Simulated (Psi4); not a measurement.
# Li2H2O2 ((LiOH)2 ring) at revPBE/aug-cc-pVDZ

Aim: the energy change on altering one bond length of Li2H2O2 ((LiOH)2 ring) at revPBE/aug-cc-pVDZ, from 2 runs. Input form: a Python script.

The results are computed with Psi4 1.11.

1 further run of the same task is left out (set aside as unsound or not needed).

**1. The system as given**

Li2H2O2: 6 atoms, total charge 0, spin state singlet. The shape comes from GFN2-xTB, which is rough for such elements, and wasn't checked as a minimum.

Bond lengths: Li1–O2 1.747 Å, O2–Li3 1.747 Å, Li1–O4 1.748 Å, Li3–O4 1.748 Å, O2–H5 0.955 Å, O4–H6 0.955 Å. Angles: Li1–O2–Li3 79.6°, O2–Li1–O4 100.4°, O2–Li3–O4 100.4°, Li1–O4–Li3 79.6°, Li1–O2–H5 140.2°, Li3–O2–H5 140.2°, Li1–O4–H6 140.3°, Li3–O4–H6 140.2°.

**2. Energy and forces at revPBE/aug-cc-pVDZ**

Input file run.py:

```python
import psi4

psi4.set_memory(1600000000)
psi4.set_num_threads(1)
psi4.set_output_file('output.dat', False)

m = psi4.geometry("""
0 1
Li     0.807460    -0.194960     0.749300
O     -0.356790     1.105830     0.672450
Li    -0.805350     0.196950    -0.750290
O      0.357390    -1.105580    -0.672660
H     -0.608920     1.893940     1.149240
H      0.606200    -1.896180    -1.148040
symmetry c1
""")

psi4.set_options({
    'puream': True,
    'e_convergence': 1e-09,
    'd_convergence': 1e-08,
    'scf_type': 'pk',
    'dft_radial_points': 99,
    'dft_spherical_points': 590,
})

e_tot, wfn = psi4.gradient("revpbe/aug-cc-pVDZ", molecule=m, return_wfn=True)
psi4.oeprop(wfn, "MULLIKEN_CHARGES", "MAYER_INDICES", "DIPOLE")
print('gradient / Eh bohr^-1')
print(e_tot.np.round(6))
print(f'energy = {wfn.energy():.10f} Eh')
```

Started as:

```console
python run.py
```

output.dat:

```text
[...]
  Running in c1 symmetry.
[...]
  Nuclear repulsion =   57.604543519962611
[...]
  Multiplicity = 1
[...]
  Nalpha       = 12
  Nbeta        = 12
[...]
    Number of basis functions: 110
[...]
   @RKS iter   1:  -165.96309387914863   -1.93857e-01   1.31061e-02 DIIS/ADIIS
[...]
   @RKS iter  11:  -166.82141177577191   -1.96110e-12   1.92903e-09 DIIS
[...]
    Orbital Energies [Eh]
    ---------------------
    Doubly Occupied:
       1A    -18.697319     2A    -18.697311     3A     -1.793650
       4A     -1.790942     5A     -0.808251     6A     -0.805572
       7A     -0.371433     8A     -0.338678     9A     -0.217577
      10A     -0.208656    11A     -0.208266    12A     -0.187274
[...]
  @RKS Final Energy:  -166.82141177577191
   => Energetics <=
    Nuclear Repulsion Energy =             57.6045435199626112
    One-Electron Energy =                -344.8794609719019491
    Two-Electron Energy =                 142.2428013999860923
    DFT Exchange-Correlation Energy =     -21.7892957238186469
    Empirical Dispersion Energy =           0.0000000000000000
    VV10 Nonlocal Energy =                  0.0000000000000000
    Total Energy =                       -166.8214117757719066
[...]
  -Total Gradient:
     Atom            X                  Y                   Z
    ------   -----------------  -----------------  -----------------
       1       -0.007334967647     0.001822316250    -0.006819705824
       2        0.001732863900    -0.005502309817    -0.003367175958
       3        0.007354925336    -0.001692706060     0.006892918761
       4       -0.001881603120     0.005796362644     0.003564019528
       5        0.002483684241    -0.007767557029    -0.004709437702
       6       -0.002356623453     0.007341637168     0.004440815610
[...]
 Multipole Moments:
 ------------------------------------------------------------------------------------
     Multipole            Electronic (a.u.)      Nuclear  (a.u.)        Total (a.u.)
 ------------------------------------------------------------------------------------
 L = 1.  Multiply by 2.5417464519 to convert [e a0] to [Debye]
 Dipole X            :          0.0044901           -0.0045566           -0.0000666
 Dipole Y            :          0.0051477           -0.0039975            0.0011502
 Dipole Z            :         -0.0019236            0.0020676            0.0001440
 Magnitude           :                                                    0.0011611
[...]
  Mulliken Charges: (a.u.)
   Center  Symbol    Alpha    Beta     Spin     Total
       1    LI     1.35569  1.35569  0.00000  0.28861
       2     O     4.14554  4.14554  0.00000 -0.29108
       3    LI     1.35583  1.35583  0.00000  0.28835
       4     O     4.14613  4.14613  0.00000 -0.29226
       5     H     0.49860  0.49860  0.00000  0.00280
       6     H     0.49821  0.49821  0.00000  0.00357
   Total alpha = 12.00000, Total beta = 12.00000, Total charge = -0.00000
  Mayer Bond Indices:
[...]
```

Standard output:

```text
gradient / Eh bohr^-1
[[-0.007335  0.001822 -0.00682 ]
 [ 0.001733 -0.005502 -0.003367]
 [ 0.007355 -0.001693  0.006893]
 [-0.001882  0.005796  0.003564]
 [ 0.002484 -0.007768 -0.004709]
 [-0.002357  0.007342  0.004441]]
energy = -166.8214117758 Eh
```

It took 42 s on 1 thread of Intel Xeon Platinum 8275CL at 3.00GHz (Skylake/Cascade Lake), shared host; peak memory 0.56 GiB.

**3. The distorted shape: the energy at revPBE/aug-cc-pVDZ**

Input file h2li2o2.xyz:

```xyz
6
H2Li2O2
Li     0.883101    -0.431398     0.606260
O     -0.281149     0.869392     0.529410
Li    -0.729709    -0.039488    -0.893330
O      0.433031    -1.342018    -0.815700
H     -0.608920     1.893940     1.149240
H      0.681841    -2.132618    -1.291080
```

Input file h2li2o2.py:

```python
import psi4

psi4.set_memory(1600000000)
psi4.set_num_threads(1)
psi4.core.set_output_file('run.log', False)

with open('h2li2o2.xyz') as f:
    atoms = ''.join(f.readlines()[2:])
mol = psi4.geometry('0 1\n' + atoms + 'symmetry c1')

options = {'basis': 'aug-cc-pVDZ', 'reference': 'rks', 'puream': True, 'e_convergence': 1e-09, 'd_convergence': 1e-08, 'scf_type': 'pk', 'dft_radial_points': 99, 'dft_spherical_points': 590}
psi4.set_options(options)

e, wfn = psi4.energy('revpbe', molecule=mol, return_wfn=True)
psi4.oeprop(wfn, 'QUADRUPOLE', 'LOWDIN_CHARGES', 'MAYER_INDICES')
print('E =', round(e, 9))
for k, v in sorted(psi4.core.scalar_variables().items()):
    print(f'{k:45s} {v:18.10f}')
```

Started as:

```console
python h2li2o2.py
```

run.log:

```text
[...]
  Running in c1 symmetry.
[...]
  Nuclear repulsion =   56.374995552043856
[...]
  Multiplicity = 1
[...]
  Nalpha       = 12
  Nbeta        = 12
[...]
    Number of basis functions: 110
[...]
   @RKS iter   1:  -165.84345845636750   -1.53294e-01   1.33726e-02 DIIS/ADIIS
[...]
   @RKS iter  12:  -166.78055001907529   -3.29692e-12   1.00107e-09 DIIS
[...]
    Orbital Energies [Eh]
    ---------------------
    Doubly Occupied:
       1A    -18.718204     2A    -18.698949     3A     -1.796874
       4A     -1.794134     5A     -0.808536     6A     -0.763933
       7A     -0.363463     8A     -0.318875     9A     -0.216948
      10A     -0.207289    11A     -0.205788    12A     -0.184789
[...]
  @RKS Final Energy:  -166.78055001907529
   => Energetics <=
    Nuclear Repulsion Energy =             56.3749955520438562
    One-Electron Energy =                -342.5057541325622310
    Two-Electron Energy =                 141.0326110945405560
    DFT Exchange-Correlation Energy =     -21.6824025330974770
    Empirical Dispersion Energy =           0.0000000000000000
    VV10 Nonlocal Energy =                  0.0000000000000000
    Total Energy =                       -166.7805500190752923
[...]
 Multipole Moments:
 ------------------------------------------------------------------------------------
     Multipole            Electronic (a.u.)      Nuclear  (a.u.)        Total (a.u.)
 ------------------------------------------------------------------------------------
 L = 1.  Multiply by 2.5417464519 to convert [e a0] to [Debye]
 Dipole X            :          0.0757571           -0.0755240            0.0002331
 Dipole Y            :         -0.2175914            0.2178316            0.0002402
 Dipole Z            :         -0.1366909            0.1362696           -0.0004213
 Magnitude           :                                                    0.0005381
 L = 2.  Multiply by 1.3450342976 to convert [e a0^2] to [Debye ang]
 Quadrupole XX       :        -34.6266110           24.2044452          -10.4221658
 Quadrupole XY       :         33.9036577          -35.2565460           -1.3528883
[...]
```

Standard output:

```text
E = -166.780550019
CURRENT ENERGY                                   -166.7805500191
CURRENT REFERENCE ENERGY                         -166.7805500191
DD SOLVATION ENERGY                                 0.0000000000
DFT FUNCTIONAL TOTAL ENERGY                      -166.7805500191
DFT TOTAL ENERGY                                 -166.7805500191
DFT VV10 ENERGY                                     0.0000000000
DFT XC ENERGY                                     -21.6824025331
GRID ELECTRONS ALPHA                               11.9999941827
GRID ELECTRONS BETA                                11.9999941827
GRID ELECTRONS TOTAL                               23.9999883655
NUCLEAR REPULSION ENERGY                           56.3749955520
ONE-ELECTRON ENERGY                              -342.5057541326
PCM POLARIZATION ENERGY                             0.0000000000
PE ENERGY                                           0.0000000000
SCF ITERATION ENERGY                             -166.7805500191
SCF ITERATIONS                                     12.0000000000
SCF TOTAL ENERGY                                 -166.7805500191
TWO-ELECTRON ENERGY                               141.0326110945
XC GRID RADIAL POINTS                              99.0000000000
XC GRID SPHERICAL POINTS                          590.0000000000
XC GRID TOTAL POINTS                           338399.0000000000
```

Wall time 29 s (1 thread of Intel Xeon Platinum 8275CL at 3.00GHz (Skylake/Cascade Lake), shared host); peak memory 0.57 GiB.

**4. Outcome**

At revPBE/aug-cc-pVDZ:

| quantity | value |
| --- | --- |
| first shape: total energy | -166.82141 Eh |
| first shape: dipole moment | 0.00 D |
| first shape: HOMO energy | -5.10 eV |
| first shape: LUMO energy | -0.94 eV |
| first shape: HOMO–LUMO gap | 4.16 eV |
| first shape: largest force on an atom | 0.526 eV/Å |
| distorted shape: total energy | -166.78055 Eh |
| distorted shape: dipole moment | 0.00 D |
| distorted shape: HOMO energy | -5.03 eV |
| distorted shape: LUMO energy | -1.08 eV |
| distorted shape: HOMO–LUMO gap | 3.95 eV |
| energy change with the O2–H5 bond stretched from 0.955 to 1.241 Å | 1.112 eV |

**Reading.** With the O2–H5 bond stretched from 0.955 to 1.241 Å the energy rises by 1.11 eV (26 kcal/mol). The first shape isn't relaxed at this level, so the change isn't measured from a minimum. The largest force (first shape) is 0.53 eV/Å: the shape isn't a stationary point for this species at this level. Mulliken charges (first shape) run from -0.29 on O4 to +0.29 on Li1; in a basis this large or diffuse they mean little.
